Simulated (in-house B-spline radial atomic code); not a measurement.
# Ds⁷⁺: ionisation energy by several methods

How far do functionals differ on the ionisation energy of Ds⁷⁺? Each run solves Ds⁷⁺ and then the next ion ([Rn] 5f14 6d2).

The numbers are computed with in-house B-spline radial atomic code version 1 (scalar-relativistic (X2C), several functionals, spin-polarised; spherical all-electron atom at the radial basis limit), except any that are marked as measured or tabulated.

### 1 The system

```
element       : darmstadtium (Z = 110)
charge        : +7
electrons     : 103
configuration : [Rn] 5f14 6d3
nucleus       : Fermi, rms radius 6.052 fm
```

Outer shells as boxes (Hund's rule):

[Rn] 5f14 6d3
```
[Rn] core
5f [↑↓][↑↓][↑↓][↑↓][↑↓][↑↓][↑↓]
6d [↑ ][↑ ][↑ ][  ][  ]
```

Where spins are not typed, each open shell is filled with up spins first.

The configuration is taken from the isoelectronic series, and need not be the lowest at this charge.

### 2 PBEsol, a GGA

The run's settings:

```ini
Z = 110
electrons = 103.0
configuration = [Rn] 5f14 6d3
hamiltonian = x2c
method = pbesol
spin_polarised = True
nucleus = fermi
rms_radius = 6.0522139476378785
mass_number = 282
atomic_mass = 282.166174
speed_of_light = 137.035999084
```

From the run's result record (rounded, not every field):

```text
status: converged
scf [iteration, energy, orbital gradient]:
  - [1, -44730.7605343, 2.98]
  - [2, -44745.661219, 0.73]
  - [3, -44754.6493549, 0.16]
  - [4, -44754.9375223, 0.0604]
  - [5, -44754.9680413, 0.0223]
  - [6, -44754.9720298, 0.0015]
  - [7, -44754.9720412, 0.000276]
  - [8, -44754.9720422, 5.74e-05]
  - [9, -44754.9720423, 4.75e-06]
  - [10, -44754.9720423, 7.22e-08]
energy [hartree]: {"total": -44754.9720423, "kinetic": 62633.976188, "nuclear": -122528.819881, "coulomb": 15817.9256378, "xc": -678.053987083}
orbitals [hartree, bohr; first row names the columns]:
  - ["name", "occ", "eps", "<r>", "<r^2>", "<1/r>", "r_max"]
  - ["1s up", 1.0, -6681.4781, 0.009112, 0.00012593, 221.18, 0.0043853]
  - ["1s down", 1.0, -6681.4784, 0.009112, 0.00012593, 221.18, 0.0043853]
  - ["2s up", 1.0, -1349.2779, 0.041387, 0.0021109, 55.097, 0.035285]
  - ["2s down", 1.0, -1349.2725, 0.041387, 0.0021108, 55.098, 0.035285]
  - ["2p up", 3.0, -1045.1134, 0.041352, 0.0021252, 32.0, 0.031413]
  - ["2p down", 3.0, -1045.1085, 0.041352, 0.0021252, 32.0, 0.031413]
  - ["3s up", 1.0, -362.14792, 0.11022, 0.014095, 18.513, 0.10282]
  - ["3s down", 1.0, -362.1457, 0.11022, 0.014095, 18.513, 0.10282]
  - ["3p up", 3.0, -280.52889, 0.11832, 0.016393, 12.54, 0.10953]
  - ["3p down", 3.0, -280.52664, 0.11832, 0.016393, 12.54, 0.10953]
  - ["3d up", 5.0, -222.29251, 0.11058, 0.01429, 10.834, 0.091294]
  - ["3d down", 5.0, -222.28862, 0.11058, 0.01429, 10.833, 0.091295]
  - ["4s up", 1.0, -104.60177, 0.23687, 0.063595, 7.6302, 0.2282]
  - ["4s down", 1.0, -104.59736, 0.23687, 0.063595, 7.6301, 0.2282]
  - ["4p up", 3.0, -78.007698, 0.26234, 0.078371, 5.6267, 0.25163]
  - ["4p down", 3.0, -78.003651, 0.26234, 0.078369, 5.6267, 0.25163]
  - ["4d up", 5.0, -56.194041, 0.27339, 0.085972, 4.8848, 0.25637]
  - ["4d down", 5.0, -56.189274, 0.27338, 0.085968, 4.8848, 0.25637]
  - ["5s up", 1.0, -28.985989, 0.4705, 0.24789, 3.4293, 0.45594]
  - ["5s down", 1.0, -28.975914, 0.47052, 0.24791, 3.4292, 0.45593]
  - ["5p up", 3.0, -20.114272, 0.53797, 0.32509, 2.638, 0.51575]
  - ["5p down", 3.0, -20.105223, 0.53798, 0.32509, 2.6377, 0.51579]
  - ["4f up", 7.0, -36.665075, 0.26046, 0.078267, 4.4983, 0.21617]
  - ["4f down", 7.0, -36.660548, 0.26045, 0.07826, 4.4984, 0.21617]
  - ["5d up", 5.0, -12.331855, 0.61427, 0.42766, 2.1957, 0.57264]
  - ["5d down", 5.0, -12.32253, 0.61398, 0.42713, 2.1962, 0.57271]
  - ["6s up", 1.0, -7.7344057, 0.97011, 1.0469, 1.4777, 0.91273]
  - ["6s down", 1.0, -7.6908718, 0.96541, 1.0366, 1.4873, 0.9105]
  - ["6p up", 3.0, -5.3496482, 1.1776, 1.5437, 1.1238, 1.0911]
  - ["6p down", 3.0, -5.2719468, 1.1699, 1.5245, 1.134, 1.0854]
  - ["5f up", 7.0, -5.4804204, 0.74763, 0.65049, 1.7374, 0.6404]
  - ["5f down", 7.0, -5.4609598, 0.74408, 0.64339, 1.7438, 0.64008]
  - ["6d up", 3.0, -3.3133221, 1.5164, 2.5676, 0.84309, 1.3752]
sum_r [bohr^k]: {"-1": 1207.278, "1": 45.09286, "2": 37.60805}
radius_at_0.001 [bohr]: 2.918
radius_enclosing [bohr]: {"0.5": 0.2878, "0.9": 1.002, "0.99": 1.825}
slater [hartree]:
  F0(6p up,6p up): 0.76274
  F2(6p up,6p up): 0.42102
  F0(6p up,6p down): 0.76522
  F2(6p up,6p down): 0.42208
  F0(6p up,6d up): 0.65711
  F2(6p up,6d up): 0.33826
  G1(6p up,6d up): 0.38412
  G3(6p up,6d up): 0.24594
  F0(6p down,6p down): 0.76773
  F2(6p down,6p down): 0.42321
  F0(6p down,6d up): 0.65846
  F2(6p down,6d up): 0.33757
  F0(6d up,6d up): 0.59296
  F2(6d up,6d up): 0.32653
  F4(6d up,6d up): 0.22404
ionisation_energy [hartree]: 3.57658299
```

Wall time 0.44 s (1 thread, shared host).

The run also solves the next ion with the same method; the record keeps the difference, ionisation_energy. radius_at_0.001 is where the density falls to 0.001 electrons per bohr³.

Radial density 4πr²n(r) and radial functions P(r) = rR(r):

```
r (bohr)      4πr²n  6p down    6d up
 0.00130      126.0   0.0137   0.0001
 0.00202      162.1   0.0240   0.0002
 0.00312      190.0   0.0419   0.0007
 0.00484      195.8   0.0725   0.0020
 0.00749      172.3   0.1203   0.0057
  0.0116      145.3   0.1848   0.0159
  0.0180      169.9   0.2429   0.0420
  0.0278      226.7   0.2265   0.0981
  0.0431      201.4   0.0427   0.1893
  0.0668      190.0  -0.2544   0.2525
   0.103      221.0  -0.2544   0.1230
   0.160      152.3   0.2725  -0.2304
   0.248      165.6   0.3053  -0.2658
   0.384      72.28  -0.5309   0.3128
   0.595      66.01  -0.1723   0.3755
   0.922      30.10   1.0086  -0.5090
    1.43      9.805   0.8663  -0.9602
    2.21      1.064   0.2076  -0.5014
    3.43    0.01784   0.0108  -0.0754
    5.31  1.166e-05   0.0001  -0.0020
```

Clear maxima of the radial density (full grid of the record): 0.0039, 0.028, 0.083, 0.20 bohr.

### 3 revTPSS, a meta-GGA

Settings: those of step 2 with these lines changed.

```diff
@@ -4,3 +4,3 @@
 hamiltonian = x2c
-method = pbesol
+method = revtpss,revtpss
 spin_polarised = True
```

Main fields:

```text
status: converged
iterations: 10
energy [hartree]: {"total": -44760.2891276, "kinetic": 62644.988176, "nuclear": -122539.833036, "coulomb": 15817.9832013, "xc": -683.427469112}
orbitals [hartree, bohr; first row names the columns]:
  - ["name", "occ", "eps", "<r>"]
  - ["1s up", 1.0, -6686.7798, 0.0091066]
  - ["1s down", 1.0, -6686.7803, 0.0091066]
  - ["2s up", 1.0, -1350.1446, 0.041369]
  - ["2s down", 1.0, -1350.1399, 0.041369]
  - ["2p up", 3.0, -1045.3131, 0.041348]
  - ["2p down", 3.0, -1045.3084, 0.041348]
  - ["3s up", 1.0, -362.40736, 0.11018]
  - ["3s down", 1.0, -362.40561, 0.11018]
  - ["3p up", 3.0, -280.60909, 0.1183]
  - ["3p down", 3.0, -280.60716, 0.1183]
  - ["3d up", 5.0, -222.30016, 0.11059]
  - ["3d down", 5.0, -222.29614, 0.11059]
  - ["4s up", 1.0, -104.72623, 0.23681]
  - ["4s down", 1.0, -104.72197, 0.23681]
  - ["4p up", 3.0, -78.076822, 0.26224]
  - ["4p down", 3.0, -78.07322, 0.26224]
  - ["4d up", 5.0, -56.21526, 0.27333]
  - ["4d down", 5.0, -56.210706, 0.27333]
  - ["5s up", 1.0, -28.998235, 0.47089]
  - ["5s down", 1.0, -28.987362, 0.47094]
  - ["5p up", 3.0, -20.137976, 0.53821]
  - ["5p down", 3.0, -20.129482, 0.53832]
  - ["4f up", 7.0, -36.663352, 0.26045]
  - ["4f down", 7.0, -36.658834, 0.26044]
  - ["5d up", 5.0, -12.345819, 0.6144]
  - ["5d down", 5.0, -12.338347, 0.6142]
  - ["6s up", 1.0, -7.7417427, 0.97184]
  - ["6s down", 1.0, -7.7015311, 0.96612]
  - ["6p up", 3.0, -5.3596927, 1.1782]
  - ["6p down", 3.0, -5.2758832, 1.1694]
  - ["5f up", 7.0, -5.4792468, 0.74774]
  - ["5f down", 7.0, -5.4595986, 0.74392]
  - ["6d up", 3.0, -3.3092532, 1.5124]
sum_r [bohr^k]: {"-1": 1207.403, "1": 45.08591, "2": 37.58016}
ionisation_energy [hartree]: 3.57107993
```

Wall time 0.73 s (1 thread, shared host).

Meta-GGA runs start from a PBE run whose iterations are not counted.

### 4 OLYP, a GGA

Settings: those of step 3 with these lines changed.

```diff
@@ -4,3 +4,3 @@
 hamiltonian = x2c
-method = revtpss,revtpss
+method = optx,lyp
 spin_polarised = True
```

Main fields:

```text
status: converged
iterations: 10
energy [hartree]: {"total": -44779.7890882, "kinetic": 62683.0125558, "nuclear": -122591.031919, "coulomb": 15831.5387393, "xc": -703.308464198}
orbitals [hartree, bohr; first row names the columns]:
  - ["name", "occ", "eps", "<r>"]
  - ["1s up", 1.0, -6682.9763, 0.0091095]
  - ["1s down", 1.0, -6682.9767, 0.0091095]
  - ["2s up", 1.0, -1350.1642, 0.041375]
  - ["2s down", 1.0, -1350.1584, 0.041375]
  - ["2p up", 3.0, -1045.6799, 0.041348]
  - ["2p down", 3.0, -1045.6747, 0.041348]
  - ["3s up", 1.0, -362.51128, 0.11018]
  - ["3s down", 1.0, -362.50883, 0.11018]
  - ["3p up", 3.0, -280.79527, 0.11829]
  - ["3p down", 3.0, -280.79277, 0.11829]
  - ["3d up", 5.0, -222.58006, 0.11054]
  - ["3d down", 5.0, -222.57576, 0.11054]
  - ["4s up", 1.0, -104.75599, 0.23675]
  - ["4s down", 1.0, -104.75137, 0.23675]
  - ["4p up", 3.0, -78.122758, 0.26222]
  - ["4p down", 3.0, -78.118471, 0.26222]
  - ["4d up", 5.0, -56.308472, 0.2732]
  - ["4d down", 5.0, -56.303358, 0.27319]
  - ["5s up", 1.0, -29.044743, 0.47023]
  - ["5s down", 1.0, -29.034119, 0.47026]
  - ["5p up", 3.0, -20.159555, 0.53765]
  - ["5p down", 3.0, -20.150754, 0.53771]
  - ["4f up", 7.0, -36.77592, 0.26021]
  - ["4f down", 7.0, -36.771056, 0.2602]
  - ["5d up", 5.0, -12.373015, 0.61368]
  - ["5d down", 5.0, -12.365007, 0.61344]
  - ["6s up", 1.0, -7.7580135, 0.9691]
  - ["6s down", 1.0, -7.7141571, 0.96327]
  - ["6p up", 3.0, -5.3665118, 1.1751]
  - ["6p down", 3.0, -5.2803032, 1.1669]
  - ["5f up", 7.0, -5.5119163, 0.74611]
  - ["5f down", 7.0, -5.4936741, 0.74217]
  - ["6d up", 3.0, -3.3193835, 1.5098]
sum_r [bohr^k]: {"-1": 1207.948, "1": 45.01425, "2": 37.43765}
ionisation_energy [hartree]: 3.58266618
```

It took 0.43 s on 1 thread, shared host.

### 5 LDA (PW92)

Settings: those of step 4 with these lines changed.

```diff
@@ -4,3 +4,3 @@
 hamiltonian = x2c
-method = optx,lyp
+method = lda,pw
 spin_polarised = True
```

Main fields:

```text
status: converged
iterations: 10
energy [hartree]: {"total": -44740.3579851, "kinetic": 62578.2999972, "nuclear": -122472.158922, "coulomb": 15816.7740602, "xc": -663.273121012}
orbitals [hartree, bohr; first row names the columns]:
  - ["name", "occ", "eps", "<r>"]
  - ["1s up", 1.0, -6677.8024, 0.0091184]
  - ["1s down", 1.0, -6677.8025, 0.0091184]
  - ["2s up", 1.0, -1348.5381, 0.041409]
  - ["2s down", 1.0, -1348.5327, 0.041409]
  - ["2p up", 3.0, -1045.0587, 0.041356]
  - ["2p down", 3.0, -1045.0538, 0.041356]
  - ["3s up", 1.0, -361.95181, 0.11027]
  - ["3s down", 1.0, -361.94917, 0.11027]
  - ["3p up", 3.0, -280.51726, 0.11834]
  - ["3p down", 3.0, -280.51459, 0.11834]
  - ["3d up", 5.0, -222.31537, 0.11058]
  - ["3d down", 5.0, -222.31135, 0.11058]
  - ["4s up", 1.0, -104.53313, 0.23698]
  - ["4s down", 1.0, -104.52856, 0.23698]
  - ["4p up", 3.0, -77.994796, 0.26244]
  - ["4p down", 3.0, -77.990379, 0.26244]
  - ["4d up", 5.0, -56.20376, 0.27347]
  - ["4d down", 5.0, -56.198709, 0.27346]
  - ["5s up", 1.0, -28.992005, 0.47035]
  - ["5s down", 1.0, -28.982375, 0.47036]
  - ["5p up", 3.0, -20.116852, 0.53786]
  - ["5p down", 3.0, -20.107579, 0.53784]
  - ["4f up", 7.0, -36.684589, 0.26049]
  - ["4f down", 7.0, -36.679819, 0.26048]
  - ["5d up", 5.0, -12.335965, 0.61428]
  - ["5d down", 5.0, -12.325488, 0.61395]
  - ["6s up", 1.0, -7.7457671, 0.96954]
  - ["6s down", 1.0, -7.7040952, 0.96585]
  - ["6p up", 3.0, -5.3571879, 1.1771]
  - ["6p down", 3.0, -5.2889892, 1.1712]
  - ["5f up", 7.0, -5.4890326, 0.74744]
  - ["5f down", 7.0, -5.4690133, 0.74441]
  - ["6d up", 3.0, -3.3200689, 1.5182]
sum_r [bohr^k]: {"-1": 1206.581, "1": 45.10252, "2": 37.63827}
ionisation_energy [hartree]: 3.58465758
```

Run time: 0.39 s. Hardware: 1 thread, shared host.

### 6 r2SCAN, a meta-GGA

Settings: those of step 5 with these lines changed.

```diff
@@ -4,3 +4,3 @@
 hamiltonian = x2c
-method = lda,pw
+method = r2scan
 spin_polarised = True
```

Main fields:

```text
status: converged
iterations: 7
energy [hartree]: {"total": -44763.9438967, "kinetic": 62646.5524883, "nuclear": -122542.120735, "coulomb": 15818.7967203, "xc": -687.172370154}
orbitals [hartree, bohr; first row names the columns]:
  - ["name", "occ", "eps", "<r>"]
  - ["1s up", 1.0, -6689.6707, 0.0091096]
  - ["1s down", 1.0, -6689.6714, 0.0091096]
  - ["2s up", 1.0, -1352.4548, 0.041369]
  - ["2s down", 1.0, -1352.4464, 0.041368]
  - ["2p up", 3.0, -1047.1987, 0.041351]
  - ["2p down", 3.0, -1047.1914, 0.041351]
  - ["3s up", 1.0, -363.74395, 0.11014]
  - ["3s down", 1.0, -363.74289, 0.11014]
  - ["3p up", 3.0, -281.63825, 0.11827]
  - ["3p down", 3.0, -281.63695, 0.11827]
  - ["3d up", 5.0, -223.00567, 0.11061]
  - ["3d down", 5.0, -223.00092, 0.11061]
  - ["4s up", 1.0, -105.44263, 0.23674]
  - ["4s down", 1.0, -105.43763, 0.23675]
  - ["4p up", 3.0, -78.64031, 0.26197]
  - ["4p down", 3.0, -78.637023, 0.26197]
  - ["4d up", 5.0, -56.572982, 0.27316]
  - ["4d down", 5.0, -56.568243, 0.27316]
  - ["5s up", 1.0, -29.245911, 0.47221]
  - ["5s down", 1.0, -29.229721, 0.47229]
  - ["5p up", 3.0, -20.381872, 0.53877]
  - ["5p down", 3.0, -20.368821, 0.53896]
  - ["4f up", 7.0, -36.845574, 0.26049]
  - ["4f down", 7.0, -36.840405, 0.26048]
  - ["5d up", 5.0, -12.498023, 0.61437]
  - ["5d down", 5.0, -12.487605, 0.61429]
  - ["6s up", 1.0, -7.8012751, 0.9745]
  - ["6s down", 1.0, -7.7555993, 0.96751]
  - ["6p up", 3.0, -5.403347, 1.1805]
  - ["6p down", 3.0, -5.3046514, 1.1676]
  - ["5f up", 7.0, -5.519589, 0.74733]
  - ["5f down", 7.0, -5.4978719, 0.74312]
  - ["6d up", 3.0, -3.3193331, 1.5112]
sum_r [bohr^k]: {"-1": 1207.4, "1": 45.08263, "2": 37.56758}
ionisation_energy [hartree]: 3.57864189
```

Wall time 0.58 s (1 thread, shared host).

### 7 BP86, a GGA

Settings: those of step 6 with these lines changed.

```diff
@@ -4,3 +4,3 @@
 hamiltonian = x2c
-method = r2scan
+method = b88,p86
 spin_polarised = True
```

Main fields:

```text
status: converged
iterations: 10
energy [hartree]: {"total": -44770.7087483, "kinetic": 62676.0665637, "nuclear": -122572.710272, "coulomb": 15819.8948501, "xc": -693.959890276}
orbitals [hartree, bohr; first row names the columns]:
  - ["name", "occ", "eps", "<r>"]
  - ["1s up", 1.0, -6684.8394, 0.0091075]
  - ["1s down", 1.0, -6684.8397, 0.0091075]
  - ["2s up", 1.0, -1349.9295, 0.04137]
  - ["2s down", 1.0, -1349.9241, 0.04137]
  - ["2p up", 3.0, -1045.3474, 0.041344]
  - ["2p down", 3.0, -1045.3425, 0.041344]
  - ["3s up", 1.0, -362.33096, 0.11018]
  - ["3s down", 1.0, -362.32898, 0.11018]
  - ["3p up", 3.0, -280.59923, 0.11829]
  - ["3p down", 3.0, -280.59721, 0.11829]
  - ["3d up", 5.0, -222.31725, 0.11057]
  - ["3d down", 5.0, -222.31346, 0.11057]
  - ["4s up", 1.0, -104.67074, 0.23679]
  - ["4s down", 1.0, -104.66636, 0.23679]
  - ["4p up", 3.0, -78.042943, 0.26225]
  - ["4p down", 3.0, -78.039074, 0.26225]
  - ["4d up", 5.0, -56.207128, 0.27332]
  - ["4d down", 5.0, -56.202523, 0.27332]
  - ["5s up", 1.0, -28.997019, 0.47054]
  - ["5s down", 1.0, -28.986677, 0.47056]
  - ["5p up", 3.0, -20.126106, 0.53794]
  - ["5p down", 3.0, -20.116909, 0.53797]
  - ["4f up", 7.0, -36.668052, 0.26043]
  - ["4f down", 7.0, -36.663657, 0.26042]
  - ["5d up", 5.0, -12.339318, 0.61417]
  - ["5d down", 5.0, -12.330147, 0.6139]
  - ["6s up", 1.0, -7.7340238, 0.97005]
  - ["6s down", 1.0, -7.6916914, 0.96553]
  - ["6p up", 3.0, -5.3494001, 1.1777]
  - ["6p down", 3.0, -5.2741844, 1.1705]
  - ["5f up", 7.0, -5.4829031, 0.74743]
  - ["5f down", 7.0, -5.4640534, 0.74402]
  - ["6d up", 3.0, -3.3132649, 1.5155]
sum_r [bohr^k]: {"-1": 1207.79, "1": 45.08716, "2": 37.59374}
ionisation_energy [hartree]: 3.57663819
```

Wall time 0.41 s (1 thread, shared host).

### 8 The ladder

| method | rung | total energy (hartree) | ΔSCF (eV) | −ε highest (eV) |
| --- | --- | --- | --- | --- |
| LDA (PW92) | LDA | -44740.3580 | 97.544 | 90.344 (6d up) |
| PBEsol | GGA | -44754.9720 | 97.324 | 90.160 (6d up) |
| OLYP | GGA | -44779.7891 | 97.489 | 90.325 (6d up) |
| BP86 | GGA | -44770.7087 | 97.325 | 90.159 (6d up) |
| revTPSS | meta-GGA | -44760.2891 | 97.174 | 90.049 (6d up) |
| r2SCAN | meta-GGA | -44763.9439 | 97.380 | 90.324 (6d up) |

**Reading.** For the ionisation energy the methods span 0.369 eV, from revTPSS (97.174 eV) to LDA (PW92) (97.544 eV), which is 0.38 % of the mean. No tabulated value is at hand. Relativistic terms that a run leaves out are large in so heavy an atom. For the semilocal functionals minus the highest level recovers only 93 % of their own ΔSCF value, a mark of self-interaction.

Cost against accuracy (CPU time on one thread of a shared host; * marks runs that also wrote radial tables):

| method | CPU time |
| --- | --- |
| LDA (PW92) | 0.39 s |
| BP86 | 0.41 s |
| OLYP* | 0.43 s |
| PBEsol* | 0.44 s |
| r2SCAN | 0.58 s |
| revTPSS* | 0.73 s |
